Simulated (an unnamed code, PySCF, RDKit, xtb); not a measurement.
# Which structure has the formula C2H3BF?, part 2 of 2

Given the formula C2H3BF (odd number of electrons) and nothing else, which arrangement of the atoms is the most stable in the gas at 298.15 K, and what are its properties?

xtb, the unnamed code and PySCF; isolated molecules. The steps go on from the part before.

## 11. c781c at CCSD(T)/def2-SVP

input.yaml

```yaml
crystal:
  periodic: [false, false, false]
  atoms:
    - {symbol: C, position_ang: [0.572874, -0.006219, -1.462182]}
    - {symbol: C, position_ang: [-0.147219, 0.353305, -0.385746]}
    - {symbol: B, position_ang: [0.435869, 0.196771, 1.045713]}
    - {symbol: F, position_ang: [1.651574, -0.289804, 1.246349]}
    - {symbol: H, position_ang: [1.576766, -0.413086, -1.357033]}
    - {symbol: H, position_ang: [0.199173, 0.087561, -2.481158]}
    - {symbol: H, position_ang: [-1.148249, 0.756608, -0.528584]}
basis:
  gaussian: {orbitals: def2-SVP}
magnetization: {spin_polarized: true, initial_magnetization: 1}
correlation: {method: ccsd_t, frozen_orbitals: {C: 1, H: 0, F: 1, B: 1}}
scf: {omitted_lower_state_checks: [cluster_reference]}
```

Command:

```
$ dft run input.yaml --threads 1 --pin off --max-ram 2610MiB --events-out events.jsonl --progress --plain --runs-dir runs
```

What it wrote, cut to the lines that bear on the results:

```text
Warning: RAYON_NUM_THREADS=1 ignored (pool sized by the plan → 1); use --threads N
Functional definition: HF
  name "HF"
[...]
718 factors; integrals over basis functions are off by at most 1.5e-3 eV
[...]
mean field -5481.08742528 eV, -201.4262476645 hartree, gradient 2.0e-6 eV, S^2 0.857581; 3 other end points of the search recorded, 0 dependent functions left out
4 core orbitals not correlated: weight in the atoms' cores, before any rotation towards them, 1.000 or more for the frozen orbitals, at most 0.000 for the correlated occupied ones
reference -5481.08742528 eV, -201.4262476645 hartree; 11, 10 occupied and 56, 57 virtual orbitals, 718 factors
second order -13.55390675 eV of doubles, -0.00000000 eV of singles
cycle   1  -13.97922219 eV  change   -4.3e-1 eV  update   1.0e-1
[...]
cycle  13  -14.55844687 eV  change   -1.1e-5 eV  update   1.2e-5
perturbative correction -0.43700072 eV, -0.0160594803 hartree
Total energy: -5496.08287287 eV, -201.9773201992 hartree
Checks for a lower state left out: cluster_reference
```

Run time: 12 s. Hardware: 1 thread of Arm Neoverse V1, shared host.

## 12. Putting it together

Energies in kcal/mol from c369b; G adds the thermal terms to the CCSD(T)/def2-SVP + MP2/def2-TZVPP - MP2/def2-SVP energy. The columns left of the relaxed level are at the tight-binding geometries.

| label | SMILES | spin | GFN2-xTB | HF/STO-3G | r2SCAN-D4/def2-SVP | B3LYP/6-31G* | HF/def2-SVP | MP2/def2-SVP | CCSD(T)/def2-SVP + MP2/def2-TZVPP - MP2/def2-SVP | G | share at equilibrium | T1 |
| --- | --- | --- | --- | --- | --- | --- | --- | --- | --- | --- | --- | --- |
| c369b | C=[C]BF | doublet | 0.0 | 0.0 | 0.0 | 0.0 | 0.0 | 0.0 | 0.0 | 0.0 | 100.0 % | 0.032 |
| c781c | C=C[B]F | doublet | 12.7 | 10.5 | 7.6 | 8.8 | 5.9 | -0.4 | 3.9 | 5.5 | < 0.1 % | 0.029 |
| c582a | [CH]=CBF | doublet | 16.0 | 2.4 | 9.9 | 10.9 | 4.8 | 7.5 | 8.2 | 8.4 | < 0.1 % | 0.035 |

Lowest found: c369b, `C=[C]BF`, a doublet of point group Cs. Bond lengths: C1–C2 1.302 Å, C2–B3 1.504 Å, B3–F4 1.338 Å, C1–H5 1.094 Å, B3–H6 1.195 Å, C1–H7 1.093 Å. Angles: C1–C2–B3 177.8°, C2–B3–F4 120.2°, C2–C1–H5 122.3°, C2–C1–H7 122.3°, C2–B3–H6 121.8°, F4–B3–H6 118.0°, H5–C1–H7 115.5°.

```xyz
7

C    -1.0740    3.4523    3.2440
C    -1.3906    2.8489    2.1350
B    -1.7987    2.1236    0.8818
F    -1.1450    2.3416   -0.2657
H    -0.3423    3.0401    3.9443
H    -2.7042    1.3434    0.8731
H    -1.5175    4.4083    3.5355
```

## 13. Density, orbitals and dipole (PBE0/def2-TZVPD)

input.yaml

```yaml
crystal:
  periodic: [false, false, false]
  atoms:
    - {symbol: C, position_ang: [-1.074044, 3.452263, 3.244005]}
    - {symbol: C, position_ang: [-1.390641, 2.848901, 2.135046]}
    - {symbol: B, position_ang: [-1.798718, 2.123571, 0.881773]}
    - {symbol: F, position_ang: [-1.145039, 2.341592, -0.265659]}
    - {symbol: H, position_ang: [-0.342316, 3.040103, 3.944326]}
    - {symbol: H, position_ang: [-2.704195, 1.343406, 0.873087]}
    - {symbol: H, position_ang: [-1.517550, 4.408293, 3.535538]}
basis:
  gaussian:
    orbitals: def2-TZVPD
hamiltonian:
  xc: {name: PBE0}
magnetization:
  spin_polarized: true
  initial_magnetization: 1
output: {forces: true, orbitals: {seedname: orbitals}}
```

Command:

```
$ dft run input.yaml --threads 1 --pin off --max-ram 2610MiB --events-out events.jsonl --progress --plain --runs-dir runs
```

What it wrote, cut to the lines that bear on the results:

```text
Warning: RAYON_NUM_THREADS=1 ignored (pool sized by the plan → 1); use --threads N
Functional definition: PBE0
  name "PBE0"
[...]
863 factors; their error is unknown
[...]
mean field -5510.99625584 eV, -202.5253769147 hartree, gradient 3.8e-5 eV, S^2 0.758717; 0 other end points of the search recorded, 0 dependent functions left out
[...]
reference -5510.99629265 eV, -202.5253782675 hartree; 15, 14 occupied and 163, 164 virtual orbitals, 863 factors
Total energy: -5510.99629265 eV, -202.5253782675 hartree
Atom 0 at    -1.074044     3.452263     3.244005 Å, force    -0.090992    -0.171587    -0.308567 eV/Å
Atom 1 at    -1.390641     2.848901     2.135046 Å, force     0.142353     0.238238     0.387975 eV/Å
Atom 2 at    -1.798718     2.123571     0.881773 Å, force     0.122834     0.054127    -0.170732 eV/Å
Atom 3 at    -1.145039     2.341592    -0.265659 Å, force    -0.111193    -0.015637     0.266215 eV/Å
Atom 4 at    -0.342316     3.040103     3.944326 Å, force    -0.065445    -0.006657    -0.106910 eV/Å
Atom 5 at    -2.704195     1.343406     0.873087 Å, force    -0.008372    -0.003456     0.012237 eV/Å
Atom 6 at    -1.517550     4.408293     3.535538 Å, force     0.010815    -0.095028    -0.080217 eV/Å
Dipole moment:    -0.006010     0.122251     0.426040 e Å
```

Run time: 9.3 s. Hardware: 1 thread of Arm Neoverse V1, shared host.

## 14. Frequencies after a tight-binding relaxation (GFN2-xTB)

start.xyz

```xyz
7
c369b
C     -1.074044     3.452263     3.244005
C     -1.390641     2.848901     2.135046
B     -1.798718     2.123571     0.881773
F     -1.145039     2.341592    -0.265659
H     -0.342316     3.040103     3.944326
H     -2.704195     1.343406     0.873087
H     -1.517550     4.408293     3.535538
```

Command:

```
$ xtb start.xyz --gfn 2 --ohess tight --uhf 1
```

What it wrote, cut to the lines that bear on the results:

```text
* xtb version 6.7.1
[...]
          :  # basis functions                  19          :
[...]
          :  # electrons                        21          :
[...]
          :  Hamiltonian                  GFN2-xTB          :
[...]
          :  net charge                          0          :
          :  unpaired electrons                  1          :
[...]
   *** convergence criteria satisfied after 12 iterations ***
[...]
   *** GEOMETRY OPTIMIZATION CONVERGED AFTER 9 ITERATIONS ***
[...]
   *** convergence criteria satisfied after 3 iterations ***
[...]
         ::                     SUMMARY                     ::
         :::::::::::::::::::::::::::::::::::::::::::::::::::::
         :: total energy             -11.711578721984 Eh    ::
         :: gradient norm              0.000227513289 Eh/a0 ::
         :: HOMO-LUMO gap              3.670541704574 eV    ::
         ::.................................................::
         :: SCC energy               -11.860324096036 Eh    ::
         :: -> isotropic ES            0.037121301044 Eh    ::
         :: -> anisotropic ES          0.001214144485 Eh    ::
         :: -> anisotropic XC          0.004212889831 Eh    ::
         :: -> dispersion             -0.002351140773 Eh    ::
         :: repulsion energy           0.148745374052 Eh    ::
         :: add. restraining           0.000000000000 Eh    ::
         :: total charge               0.000000000000 e     ::
         :::::::::::::::::::::::::::::::::::::::::::::::::::::
[...]
        11        1.0000           -0.3529620              -9.6046 (HOMO)
        12                         -0.2180721              -5.9340 (LUMO)
[...]
     #   Z          covCN         q      C6AA      α(0)
     1   6          2.831    -0.083    30.078     8.987
     2   6          1.887    -0.072    33.094     9.291
     3   5          2.565     0.334    17.347     7.123
     4   9          0.722    -0.276    12.058     4.101
     5   1          0.925     0.088     1.898     2.154
     6   1          0.937    -0.079     4.869     3.450
     7   1          0.925     0.088     1.898     2.154
[...]
          | TOTAL ENERGY              -11.711578721984 Eh   |
          | TOTAL ENTHALPY            -11.663566445767 Eh   |
          | TOTAL FREE ENERGY         -11.696593579618 Eh   |
          | GRADIENT NORM               0.000227495058 Eh/α |
[...]
```

## 15. Electronic excitations (TD-B3LYP/def2-SVPD)

input.xyz

```xyz
7

C     -1.074044     3.452263     3.244005
C     -1.390641     2.848901     2.135046
B     -1.798718     2.123571     0.881773
F     -1.145039     2.341592    -0.265659
H     -0.342316     3.040103     3.944326
H     -2.704195     1.343406     0.873087
H     -1.517550     4.408293     3.535538
```

input.py

```python
from pyscf import gto, dft, tdscf

system = gto.M(
    atom='input.xyz',
    max_memory=1860,
    verbose=3,
    basis='def2-svpd',
    spin=1,
)

mf = dft.UKS(system)
mf.xc = 'b3lyp'
mf = mf.density_fit(auxbasis='def2-universal-jkfit')
mf.max_cycle = 100
mf.grids.level = 2
mf.kernel()
if not mf.converged:
    mf = mf.newton().run(mf.mo_coeff, mf.mo_occ)

e_final = mf.e_tot
print('E(%s) = %.9f' % ('B3LYP', e_final))

td = mf.TDA()
td.nstates = 5
td.kernel()
td.analyze()
roots = td.e * 27.211386
osc = td.oscillator_strength()
print('state   eV      nm      f')
for i, (w, f) in enumerate(zip(roots, osc), 1):
    print('%3d %9.4f %8.1f %9.5f' % (i, w, 1239.842 / w, f))
```

Command:

```
$ OMP_NUM_THREADS=1 python input.py
```

What it wrote:

```text
WARN: HOMO -0.226705314419886 >= LUMO -0.226705314419886

converged SCF energy = -202.539463354434  <S^2> = 0.75623972  2S+1 = 2.00623
E(B3LYP) = -202.539463354
Excitation energies (eV)
[2.70154908 4.22495196 4.36614787 4.6974782  5.95217577]

** Excitation energies and oscillator strengths **
state   eV      nm      f
  1    2.7015    458.9   0.00006
  2    4.2250    293.5   0.00046
  3    4.3661    284.0   0.00010
  4    4.6975    263.9   0.00030
  5    5.9522    208.3   0.19359
```

The roots found:

| excited state | energy (eV) | strength |
| --- | --- | --- |
| 1 | 2.702 | 0.0001 |
| 2 | 4.225 | 0.0005 |
| 3 | 4.366 | 0.0001 |
| 4 | 4.697 | 0.0003 |
| 5 | 5.952 | 0.1936 |

## 16. The cation at the same geometry (PBE0/def2-TZVPD)

input.yaml, as its differences from that of step 13:

```diff
@@ -11,9 +11,4 @@
 basis:
-  gaussian:
-    orbitals: def2-TZVPD
-hamiltonian:
-  xc: {name: PBE0}
-magnetization:
-  spin_polarized: true
-  initial_magnetization: 1
-output: {forces: true, orbitals: {seedname: orbitals}}
+  gaussian: {orbitals: def2-TZVPD}
+total_charge: 1
+hamiltonian: {xc: pbe0}
```

Command:

```
$ dft run input.yaml --threads 1 --pin off --max-ram 2610MiB --events-out events.jsonl --progress --plain --runs-dir runs
```

What it wrote:

```text
Warning: RAYON_NUM_THREADS=1 ignored (pool sized by the plan → 1); use --threads N
[... 2 set-up lines as earlier in the session ...]
  parameter a = 0.25
  parameter kappa = 0.804
  parameter beta = 0.06672455060314922
  exchange = (1 - a)*pbe_x(kappa = kappa, mu = beta*pi^2/3) + a*exact_x
  correlation = pbe_c(beta = beta)
863 factors; their error is unknown
mean field evaluation 1: about -5493.4856 eV, gradient 7.0e1 eV
mean field evaluation 2: about -5472.4814 eV, gradient 1.3e2 eV
mean field evaluation 4: about -5501.3490 eV, gradient 4.6e0 eV
mean field evaluation 8: about -5501.4064 eV, gradient 1.6e-1 eV
mean field evaluation 16: about -5501.4060 eV, gradient 8.4e-5 eV
mean field -5501.40601111 eV, -202.1729419215 hartree, gradient 8.4e-5 eV, S^2 0.000000; 0 other end points of the search recorded, 0 dependent functions left out
reference -5501.40604358 eV, -202.1729431146 hartree; 14, 14 occupied and 164, 164 virtual orbitals, 863 factors
Total energy: -5501.40604358 eV, -202.1729431146 hartree
```

Wall time 4.8 s (1 thread of Arm Neoverse V1, shared host).

Difference from the parent: 9.59 eV. Only this spin of the product was run; a higher spin can lie lower.

## 17. The anion at the same geometry (PBE0/def2-TZVPD)

input.yaml, as its differences from that of step 16:

```diff
@@ -12,3 +12,4 @@
   gaussian: {orbitals: def2-TZVPD}
-total_charge: 1
+total_charge: -1
 hamiltonian: {xc: pbe0}
+scf: {lower_state_search: off}
```

Command:

```
$ dft run input.yaml --threads 1 --pin off --max-ram 2610MiB --events-out events.jsonl --progress --plain --runs-dir runs
```

What it wrote, cut to the lines that bear on the results:

```text
Warning: RAYON_NUM_THREADS=1 ignored (pool sized by the plan → 1); use --threads N
[... 2 set-up lines as earlier in the session ...]
[...]
863 factors; their error is unknown
[...]
mean field -5512.36279827 eV, -202.5755964228 hartree, gradient 1.5e-6 eV, S^2 0.000000; 0 other end points of the search recorded, 0 dependent functions left out
reference -5512.36283755 eV, -202.5755978664 hartree; 15, 15 occupied and 163, 163 virtual orbitals, 863 factors
Total energy: -5512.36283755 eV, -202.5755978664 hartree
Checks for a lower state left out: stability, starts, cluster_reference, orbital_swaps, neighbouring_geometries, increment
```

Wall time 2.9 s (1 thread of Arm Neoverse V1, shared host).

Parent less the species with the added electron: 1.37 eV.

## 18. The quartet at the same geometry (PBE0/def2-TZVPD)

input.yaml, as its differences from that of step 17:

```diff
@@ -1 +1,3 @@
+basis:
+  gaussian: {orbitals: def2-TZVPD}
 crystal:
@@ -10,6 +12,3 @@
     - {symbol: H, position_ang: [-1.517550, 4.408293, 3.535538]}
-basis:
-  gaussian: {orbitals: def2-TZVPD}
-total_charge: -1
-hamiltonian: {xc: pbe0}
-scf: {lower_state_search: off}
+magnetization: {spin_polarized: true, initial_magnetization: 3}
+hamiltonian: {xc: {name: PBE0}}
```

Command:

```
$ dft run input.yaml --threads 1 --pin off --max-ram 2610MiB --events-out events.jsonl --progress --plain --runs-dir runs
```

What it wrote, cut to the lines that bear on the results:

```text
Warning: RAYON_NUM_THREADS=1 ignored (pool sized by the plan → 1); use --threads N
[... 7 set-up lines as earlier in the session ...]
863 factors; their error is unknown
mean field evaluation 1: about -5501.0613 eV, gradient 3.3e1 eV
mean field evaluation 2: about -5496.0878 eV, gradient 4.2e1 eV
mean field evaluation 4: about -5506.5741 eV, gradient 3.6e0 eV
mean field evaluation 8: about -5506.6463 eV, gradient 1.2e-1 eV
mean field evaluation 16: about -5506.6492 eV, gradient 1.7e-4 eV
mean field -5506.64922670 eV, -202.3656265405 hartree, gradient 6.8e-5 eV, S^2 3.759797; 0 other end points of the search recorded, 0 dependent functions left out
reference -5506.64927258 eV, -202.3656282266 hartree; 16, 13 occupied and 162, 165 virtual orbitals, 863 factors
Total energy: -5506.64927258 eV, -202.3656282266 hartree
```

Run time: 8.4 s. Hardware: 1 thread of Arm Neoverse V1, shared host.

It lies 4.35 eV above the doublet.

## 19. Stability of the SCF solution (PBE0/def2-SVP)

calc.py

```python
from pyscf import gto, dft

mol = gto.M(
    atom=[
    ('C', (-1.074044, 3.452263, 3.244005)),
    ('C', (-1.390641, 2.848901, 2.135046)),
    ('B', (-1.798718, 2.123571, 0.881773)),
    ('F', (-1.145039, 2.341592, -0.265659)),
    ('H', (-0.342316, 3.040103, 3.944326)),
    ('H', (-2.704195, 1.343406, 0.873087)),
    ('H', (-1.517550, 4.408293, 3.535538)),
],
    basis='def2-svp',
    max_memory=1860,
    verbose=3,
    spin=1,
)

mf = dft.UKS(mol, xc='pbe0')
mf = mf.density_fit(auxbasis='def2-universal-jkfit')
mf.max_cycle = 100
mf.grids.level = 3
mf.kernel()
if not mf.converged:
    mf = mf.newton().run(mf.mo_coeff, mf.mo_occ)

e_final = mf.e_tot
print(f'total energy: {e_final:.8f} hartree')
mo_i, mo_e, stable_i, stable_e = mf.stability(internal=True, external=True, return_status=True)
print('stable: internal', stable_i, 'external', stable_e)
```

Command:

```
$ OMP_NUM_THREADS=1 python calc.py
```

What it wrote:

```text
WARN: HOMO -0.224397348097051 >= LUMO -0.224397348097052

converged SCF energy = -202.291280148565  <S^2> = 0.75918566  2S+1 = 2.0091647
total energy: -202.29128015 hartree
<class 'pyscf.df.df_jk.DFUKS'> wavefunction is stable in the internal stability analysis
<class 'pyscf.df.df_jk.DFUKS'> wavefunction is stable in the real -> complex stability analysis
<class 'pyscf.df.df_jk.DFUKS'> wavefunction has an UHF/UKS -> GHF/GKS instability
stable: internal True external False
```

The stability test raises a flag; for an open shell a flag towards a general spinor solution can be the free rotation of the spin.

## 20. Results

This closing draws on all 2 parts.

```
                                               quantity                                                                     value
                                 lowest structure found                                                      C=[C]BF, doublet, Cs
                                          next finalist                                C=C[B]F, doublet, 5.5 kcal/mol higher in G
              share at equilibrium, among the finalists                                                                   100.0 %
                                                 funnel  105 starts, 31 minima at GFN2-xTB, 8 screening runs, 5 relaxed, 3 ranked
harmonic wavenumbers, lowest and highest (B3LYP/6-31G*)                                                         199 and 3145 cm⁻¹
                    rotational constants, same geometry                                                1.483, 0.1303, 0.1228 cm⁻¹
                        dipole moment (PBE0/def2-TZVPD)                                                                    2.13 D
   HOMO energy (highest over α and β) (PBE0/def2-TZVPD)                                                                  -7.24 eV
    LUMO energy (lowest over α and β) (PBE0/def2-TZVPD)                                                                  -3.29 eV
                 lowest excitation (TD-B3LYP/def2-SVPD)                                                       2.70 eV (f = 0.000)
           strongest of the states computed, same level                                                       5.95 eV (f = 0.194)
     vertical ionisation energy (to the singlet cation)                                                                   9.59 eV
                             vertical electron affinity                                                                   1.37 eV
                          vertical quartet less doublet                                                                  +4.35 eV
```

**Reading.** The search ends on `C=[C]BF`. The margin of 5.5 kcal/mol over the next finalist is beyond the usual error of the last level; it says nothing of structures that weren't ranked. GFN2-xTB, HF/STO-3G, r2SCAN-D4/def2-SVP, B3LYP/6-31G* and HF/def2-SVP already put its bonding pattern lowest among the structures in one piece; MP2/def2-SVP favours the doublet C=C[B]F. The stability test raises a flag; for an open shell a flag towards a general spinor solution can be the free rotation of the spin. The search is not exhaustive (a finite list of starts, one conformer a finalist), so a lower isomer can't be ruled out. Patterns outside the rules of the enumeration were met only by chance.
